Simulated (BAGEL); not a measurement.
**CH5BO2 (SMILES COBO) at HF/6-31G(d) (density fitting with qzvpp-jkfit, spherical functions)**

Aim: the vertical ionisation energy of CH5BO2 at HF/6-31G* (density fitting with qzvpp-jkfit, spherical functions), from 2 runs. 

The results are computed with BAGEL 1.2.2.

2 further runs of the same task are left out: 2 set aside as unsound or not needed.

## 1. The system as given

CH5BO2 has 9 atoms, charge 0, and is taken as a singlet. As SMILES, `COBO`. Geometry: relaxed at PBE0-D4/def2-TZVP. This is one conformer, not always the lowest.

Bond lengths: C1–O2 1.410 Å, O2–B3 1.356 Å, B3–O4 1.356 Å, C1–H5 1.094 Å, C1–H6 1.092 Å, C1–H7 1.092 Å, B3–H8 1.199 Å, O4–H9 0.962 Å. Some angles: C1–O2–B3 121.7°, O2–B3–O4 119.6°, O2–C1–H5 111.5°, O2–C1–H6 109.2°, O2–C1–H7 109.3°, O2–B3–H8 121.8°, O4–B3–H8 118.6°, B3–O4–H9 112.1°, H5–C1–H6 109.1°, H5–C1–H7 109.0°.

## 2. A single-point energy at HF/6-31G(d) (density fitting with qzvpp-jkfit, spherical functions)

Contents of job.json:

```json
{ "bagel": [

{
  "title": "molecule",
  "basis": "6-31gs.json",
  "df_basis": "qzvpp-jkfit",
  "angstrom": true,
  "geometry": [
    { "atom": "C", "xyz": [       0.281800,       0.801900,      -1.057400 ] },
    { "atom": "O", "xyz": [      -0.113500,       0.454800,       0.251000 ] },
    { "atom": "B", "xyz": [      -0.134900,      -0.834100,       0.671600 ] },
    { "atom": "O", "xyz": [      -0.524600,      -1.118500,       1.938500 ] },
    { "atom": "H", "xyz": [       0.568100,      -0.079800,      -1.637600 ] },
    { "atom": "H", "xyz": [       1.131400,       1.486400,      -1.006200 ] },
    { "atom": "H", "xyz": [      -0.544800,       1.307500,      -1.561700 ] },
    { "atom": "H", "xyz": [       0.183900,      -1.738400,      -0.047600 ] },
    { "atom": "H", "xyz": [      -0.758900,      -0.326300,       2.432200 ] }
  ]
},

{ "title": "hf" },

{ "title": "print", "file": "orbitals.molden", "orbitals": true }

]}
```

The basis set 6-31G* is read from a file made from the Basis Set Exchange's data (not shown).

Run with:

```console
BAGEL_NUM_THREADS=1 BAGEL job.json > job.out
```

Standard output:

```text
* using 1 threads per process

  ===============================================================
  ===============================================================

  *** Geometry ***

  { "atom" : "C", "xyz" : [      0.532525,      1.515371,     -1.998196 ] },
  { "atom" : "O", "xyz" : [     -0.214484,      0.859447,      0.474321 ] },
  { "atom" : "B", "xyz" : [     -0.254924,     -1.576221,      1.269140 ] },
  { "atom" : "O", "xyz" : [     -0.991350,     -2.113659,      3.663234 ] },
  { "atom" : "H", "xyz" : [      1.073553,     -0.150800,     -3.094616 ] },
  { "atom" : "H", "xyz" : [      2.138036,      2.808889,     -1.901442 ] },
  { "atom" : "H", "xyz" : [     -1.029523,      2.470817,     -2.951185 ] },
  { "atom" : "H", "xyz" : [      0.347521,     -3.285100,     -0.089951 ] },
  { "atom" : "H", "xyz" : [     -1.434113,     -0.616618,      4.596192 ] },

  Number of auxiliary basis functions:      394

  Since a DF basis is specified, we compute 2- and 3-index integrals:
    o Being stored without compression. Storage requirement is 0.014 GB

  Number of basis functions:       66
  Number of electrons      :       32

    * METHOD: MOLECULE                             0.14

  *** RHF ***

  === Nuclear Repulsion ===
   115.4389504612

      * DIIS with orbital gradients will be used.

  === RHF iteration (6-31gs.json) ===
      0       -215.05141883          0.02645724           0.03
      1       -215.20640016          0.01573121           0.03
      2       -215.27315256          0.00187578           0.03
      3       -215.27449927          0.00032555           0.03
      4       -215.27453439          0.00010463           0.03
      5       -215.27453802          0.00003107           0.03
      6       -215.27453838          0.00000949           0.03
      7       -215.27453843          0.00000219           0.03
      8       -215.27453843          0.00000097           0.03
      9       -215.27453843          0.00000026           0.03
     10       -215.27453843          0.00000009           0.03
     11       -215.27453843          0.00000003           0.03
     12       -215.27453843          0.00000001           0.03
     13       -215.27453843          0.00000000           0.03
    * SCF iteration converged.

    * Permanent dipole moment:
           (   -0.094818,    -0.615837,     0.464544) a.u.

    * METHOD: HF                                   0.54

    * METHOD: PRINT                                0.01

  ===============================================================
```

Run time: 0.83 s. Hardware: 1 thread of Arm Neoverse V1, shared host.

## 3. The doublet cation at the same level

Contents of input.json:

```json
{ "bagel": [

{
  "title": "molecule",
  "basis": "6-31gs.json",
  "df_basis": "qzvpp-jkfit",
  "angstrom": true,
  "geometry": [
    { "atom": "C", "xyz": [    0.281800,    0.801900,   -1.057400 ] },
    { "atom": "O", "xyz": [   -0.113500,    0.454800,    0.251000 ] },
    { "atom": "B", "xyz": [   -0.134900,   -0.834100,    0.671600 ] },
    { "atom": "O", "xyz": [   -0.524600,   -1.118500,    1.938500 ] },
    { "atom": "H", "xyz": [    0.568100,   -0.079800,   -1.637600 ] },
    { "atom": "H", "xyz": [    1.131400,    1.486400,   -1.006200 ] },
    { "atom": "H", "xyz": [   -0.544800,    1.307500,   -1.561700 ] },
    { "atom": "H", "xyz": [    0.183900,   -1.738400,   -0.047600 ] },
    { "atom": "H", "xyz": [   -0.758900,   -0.326300,    2.432200 ] }
  ]
},
{ "title": "uhf", "charge": 1, "nopen": 1 },
{ "title": "print", "file": "orbitals.molden", "orbitals": true }

]}
```

The basis set 6-31G* is read from a file made from the Basis Set Exchange's data (not shown).

Run with:

```console
BAGEL_NUM_THREADS=1 BAGEL input.json > input.out
```

Standard output:

```text
* using 1 threads per process

  ===============================================================
  ===============================================================

  *** Geometry ***

  { "atom" : "C", "xyz" : [      0.532525,      1.515371,     -1.998196 ] },
  { "atom" : "O", "xyz" : [     -0.214484,      0.859447,      0.474321 ] },
  { "atom" : "B", "xyz" : [     -0.254924,     -1.576221,      1.269140 ] },
  { "atom" : "O", "xyz" : [     -0.991350,     -2.113659,      3.663234 ] },
  { "atom" : "H", "xyz" : [      1.073553,     -0.150800,     -3.094616 ] },
  { "atom" : "H", "xyz" : [      2.138036,      2.808889,     -1.901442 ] },
  { "atom" : "H", "xyz" : [     -1.029523,      2.470817,     -2.951185 ] },
  { "atom" : "H", "xyz" : [      0.347521,     -3.285100,     -0.089951 ] },
  { "atom" : "H", "xyz" : [     -1.434113,     -0.616618,      4.596192 ] },

  Number of auxiliary basis functions:      394

  Since a DF basis is specified, we compute 2- and 3-index integrals:
    o Being stored without compression. Storage requirement is 0.014 GB

  Number of basis functions:       66
  Number of electrons      :       32

    * METHOD: MOLECULE                             0.14

  *** Open-shell HF ***

  === Nuclear Repulsion ===
   115.4389504612

      * DIIS with orbital gradients will be used.

  === UHF iteration (6-31gs.json) ===
      0       -214.62123012          0.05127459           0.06
      1       -214.76523811          0.03747043           0.06
      2       -214.82699504          0.02460341           0.06
      3       -214.87688933          0.00439511           0.06
      4       -214.88817161          0.00300661           0.06
      5       -214.89545918          0.00091992           0.06
      6       -214.89576651          0.00025649           0.06
      7       -214.89580146          0.00008200           0.06
      8       -214.89581135          0.00004227           0.06
      9       -214.89581489          0.00001754           0.06
[... 20 lines of this table left out ...]
     30       -214.89581807          0.00000002           0.06
     31       -214.89581807          0.00000001           0.06
     32       -214.89581807          0.00000001           0.06
     33       -214.89581807          0.00000001           0.06
    * SCF iteration converged.

    * S^2 (UHF) is 0.7710

    * Permanent dipole moment:
           (   -0.229859,    -1.253538,     1.061536) a.u.

    * METHOD: UHF                                  2.10

    * METHOD: PRINT                                0.01

  ===============================================================
```

Run time: 2.4 s. Hardware: 1 thread of Arm Neoverse V1, shared host.

## 4. Results

At HF/6-31G* (density fitting with qzvpp-jkfit, spherical functions):

| quantity | value |
| --- | --- |
| singlet CH5BO2: total energy | -215.27454 Eh |
| singlet CH5BO2: dipole moment | 1.98 D |
| singlet CH5BO2: HOMO energy | -12.48 eV |
| singlet CH5BO2: LUMO energy | 5.67 eV |
| singlet CH5BO2: HOMO–LUMO gap | 18.15 eV |
| doublet cation: total energy | -214.89582 Eh |
| doublet cation: ⟨S²⟩ | 0.771 |
| vertical ionisation energy (to the doublet cation) | 10.306 eV |

In words: The vertical ionisation energy comes to 10.31 eV (238 kcal/mol). The negative HOMO energy of the first species, 12.48 eV, lies 2.17 eV above that difference.
